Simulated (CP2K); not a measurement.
# F3Sn (SMILES [F][Sn]([F])[F]): a chain of runs

We compute a structure relaxation (doublet F3Sn, PM3), then energy and gradient (singlet F3Sn−, PM3), then a structure relaxation (singlet F3Sn−, PM3), then energy and forces (doublet F3Sn, PM3) of F3Sn and its partners. 

Program for the calculation: CP2K 2026.2.

### Step 1. The structure to begin with

F3Sn: 4 atoms, total charge 0, spin state doublet. SMILES: `[F][Sn]([F])[F]`. Geometry: a GFN2-xTB relaxation, a rough one for these elements and not checked as a minimum. The run starts from this shape.

Bond lengths: F1–Sn2 2.183 Å, Sn2–F3 2.182 Å, Sn2–F4 2.183 Å. Angles: F1–Sn2–F3 117.0°, F1–Sn2–F4 117.0°, F3–Sn2–F4 117.0°.

### Step 2. A geometry optimisation at PM3 (run 1)

Input file molecule.inp:

```
&GLOBAL
 PROJECT_NAME molecule
 RUN_TYPE GEO_OPT
 PRINT_LEVEL LOW
&END
&FORCE_EVAL
 METHOD Quickstep
 &DFT
  CHARGE 0
  MULTIPLICITY 2
  UKS T
  ! Quickstep
  &QS
   METHOD PM3
   EPS_DEFAULT 1.0E-10
   &SE
    &COULOMB
     CUTOFF [angstrom] 50
     RC_RANGE [angstrom] 0
    &END
    &EXCHANGE
     CUTOFF [angstrom] 50
     RC_RANGE [angstrom] 0
    &END
   &END
  &END
  &POISSON
   PERIODIC NONE
   POISSON_SOLVER ANALYTIC
  &END
  ! self-consistent field
  &SCF
   SCF_GUESS ATOMIC
   EPS_SCF 1.0E-07
   MAX_SCF 100
   ADDED_MOS 2
   &DIAGONALIZATION
    ALGORITHM STANDARD
   &END
   &MIXING
    METHOD DIRECT_P_MIXING
    ALPHA 0.4
   &END
  &END
  &PRINT
   &MOMENTS
    PERIODIC F
    REFERENCE COM
    MAX_MOMENT 1
   &END
   &MULLIKEN OFF
   &END
   &HIRSHFELD OFF
   &END
  &END
 &END
 ! atoms, cell and kinds
 &SUBSYS
  &CELL
   ABC [angstrom] 11.5 13.5 13.4
   PERIODIC NONE
  &END
  &COORD
   F     -1.001740    -1.764770     0.714680
   Sn     0.259230    -0.104800     0.066550
   F      0.242990     1.693360     1.303330
   F      0.499520     0.176210    -2.084560
  &END
  &TOPOLOGY
   &CENTER_COORDINATES
   &END
  &END
 &END
&END
&MOTION
 &GEO_OPT
  OPTIMIZER BFGS
  MAX_ITER 100
  MAX_FORCE 4.5E-04
  RMS_FORCE 3.0E-04
 &END
 ! extra output
 &PRINT
  &TRAJECTORY
   &EACH
    GEO_OPT 1
   &END
  &END
  &FORCES ON
   &EACH
    GEO_OPT 1
   &END
  &END
  &RESTART OFF
  &END
  &RESTART_HISTORY OFF
  &END
 &END
&END
```

Command:

```
OMP_NUM_THREADS=1 cp2k.psmp -i molecule.inp > molecule.out 2>&1
```

Log, shortened:

```text
CP2K| version string:                                       CP2K version 2026.2
[...]
 GLOBAL| Method name                                                        CP2K
[...]
 GLOBAL| Run type                                                        GEO_OPT
[...]
                             - Atoms:                                          4
[...]
                             - Spherical basis functions:                     16
[...]
 Number of electrons:                                                         13
[...]
     1 P_Mix/Diag. 0.40E+00    0.0     0.49333880       -49.7119430847 -4.97E+01
[...]
  *** SCF run converged in    21 steps ***
[...]
 ENERGY| Total FORCE_EVAL ( QS ) energy [hartree]            -51.498788050778622
[...]
 OPT| Step number                                                              0
[...]
 OPT| Total energy [hartree]                                      -51.4987880508
[...]
 OPT| Step number                                                              7
[...]
 OPT| Total energy [hartree]                                      -51.5960336283
[...]
 OPT| Step number                                                              8
[...]
 OPT| Total energy [hartree]                                      -51.5960345939
[...]
 ***                    GEOMETRY OPTIMIZATION COMPLETED                      ***
[...]
    10 DIIS/Diag.  0.50E-07    0.0     0.00000008       -51.5960345939 -2.70E-13
  *** SCF run converged in    10 steps ***
  Core-core repulsion energy [eV]:                           1179.86940169515788
  Core Hamiltonian energy [eV]:                             -2482.66671810997696
  Two-electron integral energy [eV]:                         -202.40437279037440
  Electronic energy [eV]:                                   -2583.86890450516466
  Total energy [eV]:                                        -1403.99950281000656
  Atomic reference energy [eV]:                              1397.02761767056768
  Heat of formation [kcal/mol]:                              -160.77550347474792
[...]
 SE_DIPOLE| Moment [Debye]         -3.79822901       1.53328963      -0.97432974
 SE_DIPOLE| Derivative [a.u.]       0.00000000       0.00000000       0.00000000
 ENERGY| Total FORCE_EVAL ( QS ) energy [hartree]            -51.596034593871920
[...]
```

It took 1.2 s on 1 thread of AMD EPYC 9R45 (Zen 5), shared host; peak memory 0.19 GiB.

Steps, from the record of the run:

```tsv
step	energy from the first frame kept (eV)	largest force (eV/Å)
1	0.0000	1.6287
2	-0.3204	1.1918
3	-0.5042	1.8252
4	-0.5717	1.3659
5	-0.6050	0.1961
6	-0.6057	0.0191
7	-0.6057	0.0488
8	-0.6057	0.0038
9	-0.6057	0.0038
```

After the run. Bond lengths: F1–Sn2 1.907 Å, Sn2–F3 1.907 Å, Sn2–F4 1.907 Å. Angles: F1–Sn2–F3 100.6°, F1–Sn2–F4 100.6°, F3–Sn2–F4 100.6°.

### Step 3. The singlet anion: energy and forces at PM3 (run 2)

Input file molecule.inp:

```
&GLOBAL
  PROJECT molecule
  RUN_TYPE ENERGY_FORCE
  PRINT_LEVEL MEDIUM
&END GLOBAL
&FORCE_EVAL
  METHOD QS
  &DFT
    CHARGE -1
    MULTIPLICITY 1
    # Quickstep
    &QS
      METHOD PM3
      EPS_DEFAULT 1.0E-10
      &SE
        &COULOMB
          CUTOFF [angstrom] 50
          RC_RANGE [angstrom] 0
        &END COULOMB
        &EXCHANGE
          CUTOFF [angstrom] 50
          RC_RANGE [angstrom] 0
        &END EXCHANGE
      &END SE
    &END QS
    &POISSON
      PERIODIC NONE
      POISSON_SOLVER ANALYTIC
    &END POISSON
    &SCF
      SCF_GUESS ATOMIC
      EPS_SCF 1.0E-07
      MAX_SCF 50
      &OT ON
        MINIMIZER DIIS
        PRECONDITIONER FULL_ALL
      &END OT
      &OUTER_SCF
        EPS_SCF 1.0E-07
        MAX_SCF 10
      &END OUTER_SCF
    &END SCF
    # extra output
    &PRINT
      &MOMENTS
        PERIODIC F
        REFERENCE COM
        MAX_MOMENT 1
      &END MOMENTS
      &MO_CUBES
        NLUMO 3
        NHOMO -1
        WRITE_CUBE F
      &END MO_CUBES
      &HIRSHFELD OFF
      &END HIRSHFELD
    &END PRINT
  &END DFT
  &SUBSYS
    &CELL
      ABC [angstrom] 11.5 12.7 12.7
      PERIODIC NONE
    &END CELL
    &COORD
      F      5.082031     5.446855     7.620692
      Sn     6.593376     6.546584     7.242536
      F      6.063447     8.172907     8.085392
      F      6.265586     6.976474     5.413841
    &END COORD
    &TOPOLOGY
      &CENTER_COORDINATES
      &END CENTER_COORDINATES
    &END TOPOLOGY
  &END SUBSYS
  &PRINT
    &FORCES ON
    &END FORCES
  &END PRINT
&END FORCE_EVAL
```

Command:

```
OMP_NUM_THREADS=1 cp2k.psmp molecule.inp > molecule.out
```

Log, shortened:

```text
CP2K| version string:                                       CP2K version 2026.2
[...]
 GLOBAL| Method name                                                        CP2K
[...]
 GLOBAL| Run type                                                   ENERGY_FORCE
[...]
                             - Atoms:                                          4
[...]
                             - Spherical basis functions:                     16
[...]
 Number of electrons:                                                         26
[...]
     1 OT DIIS     0.15E+00    0.0     0.31437400       -49.8285857901 -4.98E+01
[...]
     3 OT DIIS     0.15E+00    0.0     0.00000005       -51.7290787238 -2.39E-12
  *** SCF run converged in     3 steps ***
  Core-core repulsion energy [eV]:                           1179.86929065413233
  Core Hamiltonian energy [eV]:                             -2525.91644225406571
  Two-electron integral energy [eV]:                         -123.14533219641756
  Electronic energy [eV]:                                   -2587.48910835227480
  Total energy [eV]:                                        -1407.61981769814224
  Atomic reference energy [eV]:                              1397.02761767056768
  Heat of formation [kcal/mol]:                              -244.26195473375540
[...]
 SE_DIPOLE| Moment [Debye]         -0.64317638       0.25939069      -0.16510088
 SE_DIPOLE| Derivative [a.u.]       0.00000000       0.00000000       0.00000000
 *** WARNING in qs_scf_post_se.F:140 :: Printing of MO cube files not ***
 *** implemented for Semi-Empirical method.                           ***
 ENERGY| Total FORCE_EVAL ( QS ) energy [hartree]            -51.729078723756125
 FORCES| Atomic forces [hartree/bohr]
 FORCES|   Atom     x               y               z               |f|
 FORCES|      1 -3.09726068E-02 -1.12313242E-02  2.68638487E-03   3.30554334E-02
 FORCES|      2  6.28924562E-02 -2.54558796E-02  1.61232759E-02   6.97382455E-02
 FORCES|      3 -1.73713191E-02  2.66790605E-02  9.17557135E-03   3.31319499E-02
 FORCES|      4 -1.45485303E-02  1.00081433E-02 -2.79852321E-02   3.30907220E-02
 FORCES| Sum     1.11022302E-16 -4.99600361E-16  0.00000000E+00
 FORCES| Total atomic force                                       5.11787527E-16
[...]
```

Wall time 1.2 s (1 thread of AMD EPYC 9R45 (Zen 5), shared host); peak memory 0.19 GiB.

### Step 4. The singlet anion: a structure relaxation at PM3 (run 3)

Input file calc.inp:

```
&GLOBAL
   PROJECT_NAME calc
   RUN_TYPE GEO_OPT
   PRINT_LEVEL LOW
&END GLOBAL
&FORCE_EVAL
   METHOD QUICKSTEP
   &DFT
      CHARGE -1
      &QS
         METHOD PM3
         EPS_DEFAULT 1.0E-10
         &SE
            &COULOMB
               CUTOFF [angstrom] 50
               RC_RANGE [angstrom] 0
            &END COULOMB
            &EXCHANGE
               CUTOFF [angstrom] 50
               RC_RANGE [angstrom] 0
            &END EXCHANGE
         &END SE
      &END QS
      &POISSON
         PERIODIC NONE
         POISSON_SOLVER ANALYTIC
      &END POISSON
      &SCF
         SCF_GUESS ATOMIC
         EPS_SCF 1.0E-07
         MAX_SCF 50
         &OT
            MINIMIZER DIIS
            PRECONDITIONER FULL_ALL
         &END OT
         &OUTER_SCF
            EPS_SCF 1.0E-07
            MAX_SCF 10
         &END OUTER_SCF
      &END SCF
      &PRINT
         &MOMENTS
            PERIODIC F
            REFERENCE COM
            MAX_MOMENT 1
         &END MOMENTS
         &MULLIKEN OFF
         &END MULLIKEN
         &HIRSHFELD OFF
         &END HIRSHFELD
      &END PRINT
   &END DFT
   &SUBSYS
      &CELL
         ABC 11.5 12.7 12.7
         PERIODIC NONE
      &END CELL
      &COORD
         F      5.082031     5.446855     7.620692
         Sn     6.593376     6.546584     7.242536
         F      6.063447     8.172907     8.085392
         F      6.265586     6.976474     5.413841
      &END COORD
      &TOPOLOGY
         &CENTER_COORDINATES
         &END CENTER_COORDINATES
      &END TOPOLOGY
   &END SUBSYS
&END FORCE_EVAL
&MOTION
   &GEO_OPT
      OPTIMIZER BFGS
      MAX_ITER 100
      MAX_FORCE 4.5E-04
      RMS_FORCE 3.0E-04
   &END GEO_OPT
   &PRINT
      &TRAJECTORY
         &EACH
            GEO_OPT 1
         &END EACH
      &END TRAJECTORY
      &FORCES ON
         &EACH
            GEO_OPT 1
         &END EACH
      &END FORCES
      &RESTART OFF
      &END RESTART
      &RESTART_HISTORY OFF
      &END RESTART_HISTORY
   &END PRINT
&END MOTION
```

Command:

```
OMP_NUM_THREADS=1 cp2k.psmp -i calc.inp > calc.out 2>&1
```

Log, shortened:

```text
CP2K| version string:                                       CP2K version 2026.2
[...]
 GLOBAL| Method name                                                        CP2K
[...]
 GLOBAL| Run type                                                        GEO_OPT
[...]
                             - Atoms:                                          4
[...]
                             - Spherical basis functions:                     16
[...]
 Number of electrons:                                                         26
[...]
     1 OT DIIS     0.15E+00    0.0     0.31437400       -49.8285857901 -4.98E+01
[...]
  *** SCF run converged in     3 steps ***
[...]
 ENERGY| Total FORCE_EVAL ( QS ) energy [hartree]            -51.729078723756125
[...]
 OPT| Step number                                                              0
[...]
 OPT| Total energy [hartree]                                      -51.7290787238
[...]
 OPT| Step number                                                              4
[...]
 OPT| Total energy [hartree]                                      -51.7403534690
[...]
 OPT| Step number                                                              5
[...]
 OPT| Total energy [hartree]                                      -51.7403534783
[...]
 ***                    GEOMETRY OPTIMIZATION COMPLETED                      ***
[...]
     8 OT DIIS     0.15E+00    0.0     0.00000002       -51.7403534783 -1.14E-12
  *** SCF run converged in     8 steps ***
  Core-core repulsion energy [eV]:                           1195.15810190481579
  Core Hamiltonian energy [eV]:                             -2528.52386052865313
  Two-electron integral energy [eV]:                         -149.12172149491971
  Electronic energy [eV]:                                   -2603.08472127611276
  Total energy [eV]:                                        -1407.92661937129742
  Atomic reference energy [eV]:                              1397.02761767056768
  Heat of formation [kcal/mol]:                              -251.33696995300596
[...]
 SE_DIPOLE| Moment [Debye]         -2.26600005       0.91490169      -0.58118900
 SE_DIPOLE| Derivative [a.u.]       0.00000000       0.00000000       0.00000000
 ENERGY| Total FORCE_EVAL ( QS ) energy [hartree]            -51.740353478276788
[...]
```

Wall time 1.6 s (1 thread of AMD EPYC 9R45 (Zen 5), shared host); peak memory 0.19 GiB.

Steps, from the record of the run:

```tsv
step	energy from the first frame kept (eV)	largest force (eV/Å)
1	0.0000	0.7302
2	-0.0317	0.3678
3	-0.0459	0.0381
4	-0.0460	0.0034
5	-0.0460	0.0003
6	-0.0460	0.0003
```

After the run. Bond lengths: F1–Sn2 1.959 Å, Sn2–F3 1.959 Å, Sn2–F4 1.959 Å. Angles: F1–Sn2–F3 91.2°, F1–Sn2–F4 91.2°, F3–Sn2–F4 91.2°.

### Step 5. Energy and forces at PM3 (run 4)

Input file molecule.inp:

```
&GLOBAL
  PROJECT_NAME molecule
  RUN_TYPE ENERGY_FORCE
  PRINT_LEVEL MEDIUM
&END GLOBAL
&FORCE_EVAL
  METHOD QS
  &DFT
    MULTIPLICITY 2
    UNRESTRICTED_KOHN_SHAM T
    &QS
      METHOD PM3
      EPS_DEFAULT 1.0E-10
      &SE
        &COULOMB
          CUTOFF [angstrom] 50
          RC_RANGE [angstrom] 0
        &END COULOMB
        &EXCHANGE
          CUTOFF [angstrom] 50
          RC_RANGE [angstrom] 0
        &END EXCHANGE
      &END SE
    &END QS
    ! no periodic images
    &POISSON
      PERIODIC NONE
      POISSON_SOLVER ANALYTIC
    &END POISSON
    &SCF
      SCF_GUESS ATOMIC
      EPS_SCF 1.0E-07
      MAX_SCF 100
      ADDED_MOS 2
      &DIAGONALIZATION
        ALGORITHM STANDARD
      &END DIAGONALIZATION
      &MIXING
        METHOD DIRECT_P_MIXING
        ALPHA 0.4
      &END MIXING
    &END SCF
    &PRINT
      &MOMENTS
        PERIODIC F
        REFERENCE COM
        MAX_MOMENT 1
      &END MOMENTS
      &MO ON
        ENERGIES T
        OCCUPATION_NUMBERS T
        NDIGITS 6
        &EACH
          QS_SCF 0
        &END EACH
        ADD_LAST NUMERIC
      &END MO
      &HIRSHFELD OFF
      &END HIRSHFELD
    &END PRINT
  &END DFT
  &SUBSYS
    ! box in angstrom
    &CELL
      ABC 11.7 12.6 12.5
      PERIODIC NONE
    &END CELL
    &COORD
      F      4.975404     5.073992     7.180664
      Sn     6.662933     6.023206     6.883237
      F      5.911261     7.673548     7.623903
      F      6.104028     6.532550     5.076191
    &END COORD
    &TOPOLOGY
      &CENTER_COORDINATES
      &END CENTER_COORDINATES
    &END TOPOLOGY
  &END SUBSYS
  &PRINT
    &FORCES ON
    &END FORCES
  &END PRINT
&END FORCE_EVAL
```

Command:

```
OMP_NUM_THREADS=1 cp2k.psmp molecule.inp > molecule.out
```

Log, shortened:

```text
CP2K| version string:                                       CP2K version 2026.2
[...]
 GLOBAL| Method name                                                        CP2K
[...]
 GLOBAL| Run type                                                   ENERGY_FORCE
[...]
                             - Atoms:                                          4
[...]
                             - Spherical basis functions:                     16
[...]
 Number of electrons:                                                         13
[...]
     1 P_Mix/Diag. 0.40E+00    0.0     0.43699032       -49.5665056804 -4.96E+01
[...]
    16 DIIS/Diag.  0.87E-07    0.0     0.00000008       -51.5864661592 -3.41E-13
  *** SCF run converged in    16 steps ***
  Core-core repulsion energy [eV]:                           1195.15807819923089
  Core Hamiltonian energy [eV]:                             -2481.73934970474193
  Two-electron integral energy [eV]:                         -234.31572190908835
  Electronic energy [eV]:                                   -2598.89721065928643
  Total energy [eV]:                                        -1403.73913246005532
  Atomic reference energy [eV]:                              1397.02761767056768
  Heat of formation [kcal/mol]:                              -154.77122008997296
[...]
 SE_DIPOLE| Moment [Debye]         -5.31745055       2.14690425      -1.36381760
 SE_DIPOLE| Derivative [a.u.]       0.00000000       0.00000000       0.00000000
 ENERGY| Total FORCE_EVAL ( QS ) energy [hartree]            -51.586466159156501
 FORCES| Atomic forces [hartree/bohr]
 FORCES|   Atom     x               y               z               |f|
 FORCES|      1  2.99019961E-02  9.02449600E-03 -1.77926591E-03   3.12847677E-02
 FORCES|      2 -6.29942073E-02  2.54339139E-02 -1.61564155E-02   6.98296778E-02
 FORCES|      3  1.77932494E-02 -2.46105866E-02 -7.51356450E-03   3.12847303E-02
 FORCES|      4  1.52989618E-02 -9.84782331E-03  2.54492459E-02   3.12842128E-02
 FORCES| Sum     3.33066907E-16  3.33066907E-16 -5.55111512E-16
 FORCES| Total atomic force                                       7.28021923E-16
[...]
```

Run time: 0.86 s. Hardware: 1 thread of AMD EPYC 9R45 (Zen 5), shared host; peak memory 0.19 GiB.

### Step 6. What came out

```
                                                              quantity            value
                                   run 1, PM3: total energy at the end     -51.59603 Eh
                                             run 1, PM3: dipole moment           4.21 D
                                         run 1, PM3: heat of formation  -160.8 kcal/mol
                                    singlet anion, run 2: total energy     -51.72908 Eh
                               singlet anion, run 2: heat of formation  -244.3 kcal/mol
                        singlet anion, run 2: largest force on an atom       3.586 eV/Å
                         singlet anion, run 3: total energy at the end     -51.74035 Eh
                               singlet anion, run 3: heat of formation  -251.3 kcal/mol
                                              run 4, PM3: total energy     -51.58647 Eh
                                             run 4, PM3: dipole moment           5.89 D
                        run 4, PM3: HOMO energy (highest over α and β)        -12.00 eV
                         run 4, PM3: LUMO energy (lowest over α and β)         -4.15 eV
                                         run 4, PM3: heat of formation  -154.8 kcal/mol
                                  run 4, PM3: largest force on an atom       3.591 eV/Å
adiabatic electron affinity (to the singlet anion, no zero-point term)         3.927 eV
```

**Reading.** The adiabatic electron affinity (to the singlet anion, no zero-point term) is 3.93 eV (91 kcal/mol). The largest force (run 4, PM3) is 3.59 eV/Å: the shape isn't a stationary point for this species at this level. The optimisation (run 1, PM3) took 8 steps. The optimisation (singlet anion, run 3) took 5 steps. Mulliken charges (run 4, PM3) run from -0.39 on F3 to +1.16 on Sn2.
